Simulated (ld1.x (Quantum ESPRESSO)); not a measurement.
# Pseudopotential generation for Re: ultrasoft, PBE

Do these settings give a usable potential? It is generated, then checked for transferability, scattering, ghosts and hardness.

Program: ld1.x (Quantum ESPRESSO) 7.5. Reference atom: PBE, scalar-relativistic, spherical and spin-unpolarised. All values are calculated.

### 1 The design

Typed settings, in words:

| Property | Result |
| --- | --- |
| element | rhenium (Re, Z = 75) |
| type | ultrasoft |
| frozen core | [Kr] 4d10 4f14 |
| valence charge | 15 |
| reference configuration | 5s2 5p6 5d5 6s2 6p0 |
| partial waves | 5s (bound): rcut 1.60, rcutus 1.80 bohr; 6s (bound): rcut 1.60, rcutus 1.80 bohr; 5p (bound): rcut 1.75, rcutus 2.35 bohr; 6p (bound, empty): rcut 1.75, rcutus 2.35 bohr; 5d (bound): rcut 1.55, rcutus 1.75 bohr; 5d channel at 4.15 Ry: rcut 1.55, rcutus 1.75 bohr |
| local potential | all-electron potential smoothed inside 1.95 bohr (lloc = -1) |
| core correction | a·sin(br)/r model core inside 1.40 bohr |
| augmentation charge | PSQ, radius 1.55 bohr |

The outer shells as boxes (Hund's rule for the drawing; the calculation is spin-unpolarised):

```
[Kr] core
4d [↑↓][↑↓][↑↓][↑↓][↑↓]
4f [↑↓][↑↓][↑↓][↑↓][↑↓][↑↓][↑↓]
5s [↑↓]
5p [↑↓][↑↓][↑↓]
5d [↑ ][↑ ][↑ ][↑ ][↑ ]
6s [↑↓]
6p [  ][  ][  ]
```

An earlier all-electron run gives the scale for the radii.

All-electron outer shells of the reference configuration (PBE, scalar-relativistic, ld1.x):

| shell | level (eV) | outermost node (bohr) | outermost maximum (bohr) |
| --- | --- | --- | --- |
| 4d | -255.33 | 0.21 | 0.44 |
| 5s | -85.25 | 0.52 | 0.93 |
| 5p | -47.01 | 0.56 | 1.06 |
| 4f | -42.31 | – | 0.41 |
| 6s | -5.94 | 1.24 | 2.57 |
| 5d | -5.37 | 0.62 | 1.41 |
| 6p | -1.32 | 1.48 | 3.65 |

### 2 The generation run

File Re.in:

```
 &input
   title='Re', zed=75., rel=1, dft='PBE', iswitch=3,
   config='[Xe] 4f14 5d5 6s2 6p0',
   nld=3, rlderiv=2.55, eminld=-8.0, emaxld=5.0, deld=0.04
 /
 &inputp
   pseudotype=3, tm=.true., lloc=-1, rcloc=1.95,
   nlcc=.true., rcore=1.40,
   which_augfun='PSQ', rmatch_augfun=1.55,
   file_pseudopw='Re.UPF', file_wfcaegen='ae.wfc', file_wfcncgen='nc.wfc', file_beta='beta', file_chi='chi', file_wfcusgen='us.wfc'
 /
6
5S  1  0   2.00   0.00  1.60  1.80  0.0
6S  2  0   2.00   0.00  1.60  1.80  0.0
5P  2  1   6.00   0.00  1.75  2.35  0.0
6P  3  1   0.00   0.00  1.75  2.35  0.0
5D  3  2   5.00   0.00  1.55  1.75  0.0
5D  3  2   0.00   4.15  1.55  1.75  0.0
 &test
   configts(1)='5s2 5p6 5d5 6s2 6p0'
 /
```

Run with:

```
$ ld1.x < Re.in > Re.out
```

The output, Re.out (without the banner and most projector matrices):

```text
     Program LD1 v.7.5
     --------------------------- All-electron run ----------------------------

     Re
     scalar relativistic calculation

     atomic number is 75.00
     dft =PBE   lsd =0 sic =0 latt =0  beta=0.20 tr2=1.0E-14
     Exchange-correlation= PBE
                           (   1   4   3   4   0   0   0)
     mesh =1275 r(mesh) = 100.23444 a.u. xmin = -7.00 dx = 0.01250
     1 Ry =  13.60569312 eV, c = 137.03599908

     n l     nl                  e(Ry)          e(Ha)          e(eV)
     1 0     1S 1( 2.00)     -5267.4769     -2633.7385    -71667.6744
     2 0     2S 1( 2.00)      -913.2682      -456.6341    -12425.6473
     2 1     2P 1( 6.00)      -796.8984      -398.4492    -10842.3545
     3 0     3S 1( 2.00)      -211.4388      -105.7194     -2876.7719
     3 1     3P 1( 6.00)      -177.1313       -88.5657     -2409.9947
     4 0     4S 1( 2.00)       -44.1250       -22.0625      -600.3514
     4 1     4P 1( 6.00)       -32.8744       -16.4372      -447.2790
     3 2     3D 1(10.00)      -138.2712       -69.1356     -1881.2760
     5 0     5S 1( 2.00)        -6.2658        -3.1329       -85.2509
     5 1     5P 1( 6.00)        -3.4552        -1.7276       -47.0102
     4 2     4D 1(10.00)       -18.7666        -9.3833      -255.3319
     4 3     4F 1(14.00)        -3.1096        -1.5548       -42.3086
     5 2     5D 1( 5.00)        -0.3944        -0.1972        -5.3666
     6 0     6S 1( 2.00)        -0.4368        -0.2184        -5.9431
     6 1     6P 1( 0.00)        -0.0969        -0.0485        -1.3188

     final scf error:  7.5E-15 reached in  28 iterations

     Etot =  -33384.463864 Ry,  -16692.231932 Ha, -454218.770407 eV

     Ekin =   36900.500848 Ry,   18450.250424 Ha,  502056.890626 eV
     Encl =  -82648.425118 Ry,  -41324.212559 Ha,-1124489.109253 eV
     Eh   =   13024.213036 Ry,    6512.106518 Ha,  177203.445741 eV
     Exc  =    -660.752631 Ry,    -330.376315 Ha,   -8989.997522 eV

     normalization and overlap integrals

     s(1S/1S) =  1.000000  <r> =   0.0180  <r2> =    0.0004  r(max) =   0.0112
     s(2S/2S) =  1.000000  <r> =   0.0762  <r2> =    0.0069  r(max) =   0.0644
     s(2P/2P) =  1.000000  <r> =   0.0683  <r2> =    0.0057  r(max) =   0.0527
     s(3S/3S) =  1.000000  <r> =   0.1974  <r2> =    0.0446  r(max) =   0.1818
     s(3P/3P) =  1.000000  <r> =   0.1979  <r2> =    0.0454  r(max) =   0.1795
     s(4S/4S) =  1.000000  <r> =   0.4405  <r2> =    0.2190  r(max) =   0.4148
     s(4P/4P) =  1.000000  <r> =   0.4686  <r2> =    0.2497  r(max) =   0.4306
     s(3D/3D) =  1.000000  <r> =   0.1792  <r2> =    0.0376  r(max) =   0.1470
     s(5S/5S) =  1.000000  <r> =   1.0356  <r2> =    1.2047  r(max) =   0.9347
     s(5P/5P) =  1.000000  <r> =   1.2080  <r2> =    1.6546  r(max) =   1.0592
     s(4D/4D) =  1.000000  <r> =   0.5000  <r2> =    0.2895  r(max) =   0.4415
     s(4F/4F) =  1.000000  <r> =   0.5805  <r2> =    0.4193  r(max) =   0.4148
     s(5D/5D) =  1.000000  <r> =   1.9322  <r2> =    4.5493  r(max) =   1.4120
     s(6S/6S) =  1.000000  <r> =   3.0715  <r2> =   10.8016  r(max) =   2.5728
     s(6P/6P) =  1.000000  <r> =   4.7579  <r2> =   26.7682  r(max) =   3.6510

     ------------------------ End of All-electron run ------------------------

     --------------------- Generating US pseudopotential ---------------------

      Generating local potential from pseudized AE potential:
      Matching radius rcloc =   1.9500

      Local pseudo, rcloc= 1.930 Estimated cut-off energy=     6.76 Ry

      Computing core charge for nlcc:

       r > 1.41 : true rho core
       r < 1.41 : rho core = a sin(br)/r    a=   1.76  b=   1.95

      Integrated core pseudo-charge :   1.58
      Wfc-us  5S rcutus= 1.791  Estimated cut-off energy=    17.63 Ry
      Wfc-us  6S rcutus= 1.791  Estimated cut-off energy=    35.76 Ry
      Wfc-us  5P rcutus= 2.357  Estimated cut-off energy=    16.00 Ry
      Wfc-us  6P rcutus= 2.357  Estimated cut-off energy=    29.93 Ry
      Wfc-us  5D rcutus= 1.746  Estimated cut-off energy=    37.19 Ry
      Wfc-us  5D rcutus= 1.746  Estimated cut-off energy=    62.98 Ry

     Q pseudized with Bessel functions
     Expected ecutrho=     181.2100 due to l1=  2   l2=  2

     ------------------- End of pseudopotential generation -------------------

     [... the all-electron block is printed once more ...]


     Computing logarithmic derivative in   2.55686
     Computing logarithmic derivative in   2.55686
     Computing the partial wave expansion
     R is outside the sphere for l=    0 j= 0.00
     R is outside the sphere for l=    0 j= 0.00
     R is outside the sphere for l=    1 j= 0.00
     R is outside the sphere for l=    1 j= 0.00
     R is outside the sphere for l=    2 j= 0.00
     R is outside the sphere for l=    2 j= 0.00

     ---------------------- Testing the pseudopotential ----------------------

     Re
     scalar relativistic calculation

     atomic number is 75.00   valence charge is 15.00
     dft =PBE   lsd =0 sic =0 latt =0  beta=0.20 tr2=1.0E-14
     mesh =1275 r(mesh) = 100.23444 xmin = -7.00 dx = 0.01250

     n l     nl             e AE (Ry)        e PS (Ry)    De AE-PS (Ry)
     1 0     5S   1( 2.00)       -6.26583       -6.26569       -0.00014
     2 1     5P   1( 6.00)       -3.45518       -3.45511       -0.00008
     3 2     5D   1( 5.00)       -0.39444       -0.39442       -0.00002
     2 0     6S   1( 2.00)       -0.43681       -0.43680       -0.00001
     3 1     6P   1( 0.00)       -0.09693       -0.09690       -0.00002

     eps = 5.9E-15  iter =  6

     Etot =  -33384.463864 Ry,  -16692.231932 Ha, -454218.770407 eV
     Etotps =  -160.475837 Ry,     -80.237919 Ha,   -2183.384998 eV

     Ekin =      39.359564 Ry,      19.679782 Ha,     535.514145 eV
     Encl =    -309.792061 Ry,    -154.896031 Ha,   -4214.935717 eV
     Ehrt =     127.150948 Ry,      63.575474 Ha,    1729.976774 eV
     Ecxc =     -19.354941 Ry,      -9.677471 Ha,    -263.337389 eV
     (Ecc =      -1.337354 Ry,      -0.668677 Ha,     -18.195625 eV)
     Epseu=       2.160654 Ry,       1.080327 Ha,      29.397189 eV

     ---------------------- End of pseudopotential test ----------------------
```

Run time: 2.3 s. Hardware: 1 thread of Intel Xeon 6975P-C, shared host. (Generation and the later configuration tests together.)

All-electron and pseudo partial waves u(r) = r·R(r), from the program's wave files:

| r (bohr) | 6p AE | 6p PS |
| --- | --- | --- |
| 0.118 | 0.0674 | 0.0286 |
| 0.235 | -0.0150 | 0.1087 |
| 0.353 | -0.1161 | 0.2284 |
| 0.470 | -0.0688 | 0.3662 |
| 0.588 | 0.0369 | 0.5019 |
| 0.705 | 0.1285 | 0.6120 |
| 0.822 | 0.1821 | 0.6809 |
| 0.940 | 0.1973 | 0.6983 |
| 1.058 | 0.1815 | 0.6618 |
| 1.175 | 0.1444 | 0.5782 |
| 1.292 | 0.0945 | 0.4597 |
| 1.410 | 0.0374 | 0.3205 |
| 1.528 | -0.0219 | 0.1777 |
| 1.645 | -0.0798 | 0.0464 |
| 1.763 | -0.1354 | -0.0667 |
| 1.880 | -0.1868 | -0.1559 |
| 1.998 | -0.2342 | -0.2240 |
| 2.115 | -0.2766 | -0.2746 |
| 2.232 | -0.3144 | -0.3143 |
| 2.350 | -0.3480 | -0.3480 |
| 2.468 | -0.3772 | -0.3772 |
| 2.585 | -0.4022 | -0.4022 |
| 2.702 | -0.4235 | -0.4235 |
| 2.820 | -0.4414 | -0.4414 |
| 2.938 | -0.4561 | -0.4561 |
| 3.055 | -0.4677 | -0.4677 |

### 3 Testing the new file in other configurations

File Re.test.in:

```
 &input
   title='Re', zed=75., rel=1, dft='PBE', iswitch=2,
   config='[Xe] 4f14 5d5 6s2 6p0'
 /
 &test
   file_pseudo='Re.UPF', nconf=8,
   configts(1)='5s2 5p6 5d5 6s2 6p0',
   configts(2)='5s2 5p6 5d5 6s1 6p0',
   configts(3)='5s2 5p6 5d5 6s0 6p0',
   configts(4)='5s2 5p6 5d4 6s0 6p0',
   configts(5)='5s2 5p6 5d6 6s0 6p0',
   configts(6)='5s2 5p6 5d5 6s1 6p1',
   configts(7)='5s2 5p6 5d4 6s2 6p0',
   configts(8)='5s2 5p5 5d5 6s2 6p0'
 /
```

Run with:

```
$ ld1.x < Re.test.in > Re.test.out
```

Re.test.out, the pseudopotential blocks (excerpt; [...] marks lines left out):

```text
     ---------------------- Testing the pseudopotential ----------------------

     Re
     scalar relativistic calculation

     atomic number is 75.00   valence charge is 15.00
     dft =PBE   lsd =0 sic =0 latt =0  beta=0.20 tr2=1.0E-14
     mesh =1275 r(mesh) = 100.23444 xmin = -7.00 dx = 0.01250

     n l     nl             e AE (Ry)        e PS (Ry)    De AE-PS (Ry)
     1 0     5S   1( 2.00)       -6.26583       -6.26569       -0.00014
     2 1     5P   1( 6.00)       -3.45518       -3.45511       -0.00008
     3 2     5D   1( 5.00)       -0.39444       -0.39442       -0.00002
     2 0     6S   1( 2.00)       -0.43681       -0.43680       -0.00001
     3 1     6P   1( 0.00)       -0.09693       -0.09690       -0.00002

     eps = 5.9E-15  iter =  6

     Etot =  -33384.463864 Ry,  -16692.231932 Ha, -454218.770406 eV
     Etotps =  -160.475837 Ry,     -80.237919 Ha,   -2183.384998 eV

     Ekin =      39.359564 Ry,      19.679782 Ha,     535.514145 eV
     Encl =    -309.792061 Ry,    -154.896031 Ha,   -4214.935717 eV
     Ehrt =     127.150948 Ry,      63.575474 Ha,    1729.976774 eV
     Ecxc =     -19.354941 Ry,      -9.677471 Ha,    -263.337389 eV
     (Ecc =      -1.337354 Ry,      -0.668677 Ha,     -18.195625 eV)
     Epseu=       2.160654 Ry,       1.080327 Ha,      29.397189 eV

     ---------------------- End of pseudopotential test ----------------------

     ---------------------- Testing the pseudopotential ----------------------

     Re
     [...]
     n l     nl             e AE (Ry)        e PS (Ry)    De AE-PS (Ry)
     1 0     5S   1( 2.00)       -6.83714       -6.84497        0.00783  !
     2 1     5P   1( 6.00)       -4.02850       -4.03113        0.00263
     3 2     5D   1( 5.00)       -0.95120       -0.95078       -0.00042
     2 0     6S   1( 1.00)       -0.93218       -0.93328        0.00109
     3 1     6P   1( 0.00)       -0.51217       -0.51679        0.00463

     eps = 8.5E-15  iter = 15

     Etot =  -33383.784153 Ry,  -16691.892077 Ha, -454209.522475 eV
     Etotps =  -159.795413 Ry,     -79.897707 Ha,   -2174.127354 eV
     dEtot_ae =       0.679710 Ry
     dEtot_ps =       0.680424 Ry,   Delta E=      -0.000714 Ry

     [...]
     ---------------------- End of pseudopotential test ----------------------
```

6 tests gave no usable energy difference (5s2 5p6 5d5 6s0 6p0; 5s2 5p6 5d4 6s0 6p0; 5s2 5p6 5d6 6s0 6p0; 5s2 5p6 5d5 6s1 6p1; others); the test run stopped with "negative rho".

Excitation and ionisation energies from 5s2 5p6 5d5 6s2 6p0, with the error of the potential.

| valence configuration | charge | ΔE all-electron (eV) | error AE − PS (meV) |
| --- | --- | --- | --- |
| 5s2 5p6 5d5 6s1 6p0 | +1 | 9.248 | -9.7 |

### 4 Does it scatter like the atom?

Taken from the files of the generation run. The phase is arctan(r·u′/u) with u = r·R, unwrapped, with energies in Ry. A pole is an energy at which the radial function vanishes at the test radius. The pseudo phase is shifted by a multiple of π to meet the all-electron one at the reference energy. Levels narrower than the energy grid can be missing from the poles. Left out: p, where the overlap operator is not positive , so their phases aren't trusted. The last column is the largest difference on the grid between −1 and +1 Ry.

| channel | radius (bohr) | reference (Ry) | poles AE | poles PS | window around the reference with phases within 0.05 rad (Ry) | largest difference near zero (rad) |
| --- | --- | --- | --- | --- | --- | --- |
| s | 2.56 | -0.44 | -6.24, 2.33 | -6.24, 2.34 | the whole range | 0.000 |
| d | 2.56 | -0.39 | 0.22 | 0.22 | the whole range | 0.000 |

Phases (rad) along the scan:

| E (Ry) | s AE | s PS | d AE | d PS |
| --- | --- | --- | --- | --- |
| -8.00 | 1.418 | 1.418 | 1.431 | 1.431 |
| -7.52 | 1.411 | 1.411 | 1.426 | 1.426 |
| -7.04 | 1.401 | 1.401 | 1.421 | 1.421 |
| -6.56 | 1.378 | 1.378 | 1.416 | 1.416 |
| -6.08 | -1.712 | -1.712 | 1.409 | 1.409 |
| -5.60 | -1.745 | -1.745 | 1.402 | 1.402 |
| -5.12 | -1.760 | -1.760 | 1.394 | 1.394 |
| -4.64 | -1.774 | -1.774 | 1.384 | 1.384 |
| -4.16 | -1.791 | -1.791 | 1.372 | 1.372 |
| -3.68 | -1.811 | -1.811 | 1.358 | 1.358 |
| -3.20 | -1.837 | -1.837 | 1.340 | 1.340 |
| -2.72 | -1.873 | -1.872 | 1.315 | 1.315 |
| -2.24 | -1.923 | -1.923 | 1.280 | 1.280 |
| -1.76 | -2.005 | -2.005 | 1.221 | 1.221 |
| -1.28 | -2.155 | -2.155 | 1.097 | 1.097 |
| -0.80 | -2.505 | -2.505 | 0.615 | 0.614 |
| -0.32 | -3.360 | -3.360 | -1.135 | -1.135 |
| 0.16 | -4.123 | -4.123 | -1.548 | -1.548 |
| 0.64 | -4.421 | -4.421 | -1.681 | -1.681 |
| 1.12 | -4.558 | -4.558 | -1.769 | -1.770 |
| 1.60 | -4.636 | -4.636 | -1.861 | -1.862 |
| 2.08 | -4.690 | -4.689 | -1.993 | -1.994 |
| 2.56 | -4.731 | -4.731 | -2.247 | -2.248 |
| 3.04 | -4.767 | -4.766 | -2.879 | -2.880 |
| 3.52 | -4.801 | -4.799 | -3.811 | -3.811 |
| 4.00 | -4.836 | -4.833 | -4.253 | -4.253 |
| 4.48 | -4.877 | -4.873 | -4.437 | -4.437 |
| 4.96 | -4.930 | -4.923 | -4.534 | -4.535 |

### 5 Plane-wave convergence, by spherical Bessel functions

This step uses the generator's waves and projectors in a separate script. Basis: spherical Bessel functions vanishing at 20 bohr, q² up to the cutoff; potential fixed at the reference.

No cutoffs are read. The overlap operator is not positive in p (lowest eigenvalue -1.918), so the test is not defined there. The ghost test is not conclusive.

### 6 Results

| quantity | value |
| --- | --- |
| cutoffs | not determined |
| bound ghosts | not determined |
| largest test error (AE − PS) | -9.7 meV, for 5s2 5p6 5d5 6s1 6p0 (6 tests unsolved) |
| largest phase difference near zero energy, channels read | 0.000 rad |
| lowest eigenvalue of the overlap (Bessel basis) | -1.918 (p) |
| density cutoff estimated by the generator | 181 Ry |

In words: The overlap operator is not positive definite in p, so a plane-wave run would break down once the basis is large enough. By total energies transferability is good where solved: the largest error is 9.7 meV on 9.2 eV, for 5s2 5p6 5d5 6s1 6p0. The test run broke off, so later configurations gave nothing; the verdict rests on few tests. No cutoffs are read. Ghosts could not be judged. Near zero energy the phases of the channels with partial waves that could be evaluated agree within 0.001 rad. These are tests on the free atom; a crystal test is still owed.
